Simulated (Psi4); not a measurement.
**HI (hydrogen iodide) at HF/STO-3G**

What is the vertical singlet–triplet gap of HI (hydrogen iodide) at HF/STO-3G? 

The calculation is run with Psi4 1.11.

2 further runs of the same task are left out: 2 set aside as unsound or not needed.

## Step 1: The molecule

HI: 2 atoms, total charge 0, spin state singlet. SMILES: `I`. The coordinates come from a PBE0-D4/def2-TZVP relaxation.

Bond lengths: I1–H2 1.610 Å.

## Step 2: The energy at HF/STO-3G

Contents of job.in:

```
memory 1600 mb

molecule m {
  0 1
  I     -0.683900     0.245800    -0.346200
  H      0.683900    -0.245800     0.346200
  units angstrom
  symmetry c1
}

set {
  reference     rhf
  puream        true
  e_convergence 1e-09
  d_convergence 1e-08
  scf_type      pk
}

e, wfn = energy("scf/STO-3G", return_wfn=True)
oeprop(wfn, "WIBERG_LOWDIN_INDICES", "QUADRUPOLE", "LOWDIN_CHARGES")
```

The run is started by

```bash
$ psi4 -i job.in -o job.out -n 1
```

job.out:

```text
[...]
  Running in c1 symmetry.
[...]
  Nuclear repulsion =   17.420572468940840
[...]
  Multiplicity = 1
[...]
  Nalpha       = 27
  Nbeta        = 27
[...]
    Number of basis functions: 28
[...]
   @RHF iter   1: -6851.21400767635078   -1.16958e+00   6.41525e-03 DIIS/ADIIS
[...]
   @RHF iter   6: -6851.25468671504404    1.00044e-11   1.51637e-09 DIIS
[...]
    Orbital Energies [Eh]
    ---------------------
    Doubly Occupied:
       1A   -1164.438025     2A   -177.177857     3A   -168.460324
       4A   -168.459518     5A   -168.459518     6A    -35.623789
       7A    -32.561642     8A    -32.557438     9A    -32.557438
      10A    -23.377991    11A    -23.376923    12A    -23.376923
      13A    -23.373306    14A    -23.373306    15A     -6.565997
      16A     -5.177404    17A     -5.160891    18A     -5.160891
      19A     -1.983860    20A     -1.977038    21A     -1.977038
      22A     -1.962712    23A     -1.962712    24A     -0.727860
      25A     -0.433050    26A     -0.292755    27A     -0.292755
[...]
  @RHF Final Energy: -6851.25468671504404
   => Energetics <=
    Nuclear Repulsion Energy =             17.4205724689408399
    One-Electron Energy =               -9475.6525973291973060
    Two-Electron Energy =                2606.9773381452137073
    Total Energy =                      -6851.2546867150431353
[...]
 Multipole Moments:
 ------------------------------------------------------------------------------------
     Multipole            Electronic (a.u.)      Nuclear  (a.u.)        Total (a.u.)
 ------------------------------------------------------------------------------------
 L = 1.  Multiply by 2.5417464519 to convert [e a0] to [Debye]
 Dipole X            :          0.0000000           -0.0000000            0.0000000
 Dipole Y            :          0.0000000            0.0000000            0.0000000
 Dipole Z            :         -1.2234620            1.7479455            0.5244835
 Magnitude           :                                                    0.5244835
 L = 2.  Multiply by 1.3450342976 to convert [e a0^2] to [Debye ang]
 Quadrupole XX       :        -20.4413822            0.0000000          -20.4413822
 Quadrupole XY       :         -0.0000000           -0.0000000           -0.0000000
[...]
```

It took 1.9 s on 1 thread of AMD EPYC 7R43 (Zen 3), shared host; peak memory 0.18 GiB.

## Step 3: The triplet: energy and forces at UHF/STO-3G

Contents of hi.in:

```
memory 1600 mb

molecule geom {
  0 3
  I
  H 1 1.609958
  units angstrom
  symmetry c1
}

set basis STO-3G
set reference uhf
set puream true
set e_convergence 1e-09
set d_convergence 1e-08
set scf_type pk
set maxiter 200

E, wfn = gradient("hf", return_wfn=True)
oeprop(wfn, "WIBERG_LOWDIN_INDICES", "DIPOLE", "MULLIKEN_CHARGES")
```

The run is started by

```bash
$ psi4 hi.in hi.out -n 1
```

hi.out:

```text
[...]
  Running in c1 symmetry.
[...]
  Nuclear repulsion =   17.420573807211120
[...]
  Multiplicity = 3
[...]
  Nalpha       = 28
  Nbeta        = 26
[...]
    Number of basis functions: 28
[...]
   @UHF iter   1: -6850.98376688298049   -9.39340e-01   2.46542e-03 DIIS/ADIIS
[...]
   @UHF iter   7: -6850.98823329207062    3.63798e-12   8.16894e-10 DIIS
[...]
   @S^2 Observed:                2.000000000E+00
[...]
    Orbital Energies [Eh]
    ---------------------
    Alpha Occupied:
       1A   -1164.469580     2A   -177.209294     3A   -168.492564
       4A   -168.491029     5A   -168.490353     6A    -35.655905
       7A    -32.595066     8A    -32.589980     9A    -32.588122
      10A    -23.410027    11A    -23.408972    12A    -23.408110
      13A    -23.404431    14A    -23.404371    15A     -6.600099
      16A     -5.215314    17A     -5.197765    18A     -5.190684
      19A     -2.017070    20A     -2.012305    21A     -2.007991
      22A     -1.997064    23A     -1.995061    24A     -0.761202
      25A     -0.503740    26A     -0.388409    27A     -0.333408
      28A     -0.037300
    Alpha Virtual:
[...]
  @UHF Final Energy: -6850.98823329207062
   => Energetics <=
    Nuclear Repulsion Energy =             17.4205738072111203
    One-Electron Energy =               -9473.9184595097649435
    Two-Electron Energy =                2605.5096524104837954
    Total Energy =                      -6850.9882332920706176
  UHF NO Occupations:
  HONO-2 :   26  A 2.0000000
  HONO-1 :   27  A 1.0000000
[...]
  -Total Gradient:
     Atom            X                  Y                   Z
    ------   -----------------  -----------------  -----------------
       1        0.000000000000    -0.000000000000     0.233791834634
       2       -0.000000000000     0.000000000000    -0.233791834634
[...]
 Multipole Moments:
 ------------------------------------------------------------------------------------
     Multipole            Electronic (a.u.)      Nuclear  (a.u.)        Total (a.u.)
 ------------------------------------------------------------------------------------
 L = 1.  Multiply by 2.5417464519 to convert [e a0] to [Debye]
 Dipole X            :          0.0000000            0.0000000            0.0000000
 Dipole Y            :         -0.0000000            0.0000000           -0.0000000
 Dipole Z            :         -2.2185740            1.7479454           -0.4706286
 Magnitude           :                                                    0.4706286
[...]
  Mulliken Charges: (a.u.)
   Center  Symbol    Alpha    Beta     Spin     Total
       1     I    27.00000 25.75383  1.24617  0.24617
       2     H     1.00000  0.24617  0.75383 -0.24617
   Total alpha = 28.00000, Total beta = 26.00000, Total charge = -0.00000
  Wiberg Bond Indices using Orthogonal Lowdin Orbitals:
  Total Bond Index:
  Irrep: 1 Size: 2 x 2
                 1                   2
[...]
```

It took 2.1 s on 1 thread of AMD EPYC 7R43 (Zen 3), shared host; peak memory 0.19 GiB.

## Step 4: What came out

At HF/STO-3G:

```
                                        quantity           value
                           singlet: total energy  -6851.25469 Eh
                          singlet: dipole moment          1.33 D
                            singlet: HOMO energy        -7.97 eV
                            singlet: LUMO energy         9.18 eV
                          singlet: HOMO–LUMO gap        17.14 eV
                           triplet: total energy  -6850.98823 Eh
                          triplet: dipole moment          1.20 D
     triplet: HOMO energy (highest over α and β)        -1.01 eV
      triplet: LUMO energy (lowest over α and β)         1.46 eV
                                   triplet: ⟨S²⟩           2.000
               triplet: largest force on an atom     12.022 eV/Å
vertical energy of the triplet above the singlet        7.251 eV
```

**Reading.** At this shape the triplet lies 7.25 eV (167 kcal/mol) above the singlet. In a minimal basis such a difference can be off by several eV, whatever the method. Relativity is left out (singlet) although the molecule holds a heavy atom. Relativity is left out (triplet) although the molecule holds a heavy atom.
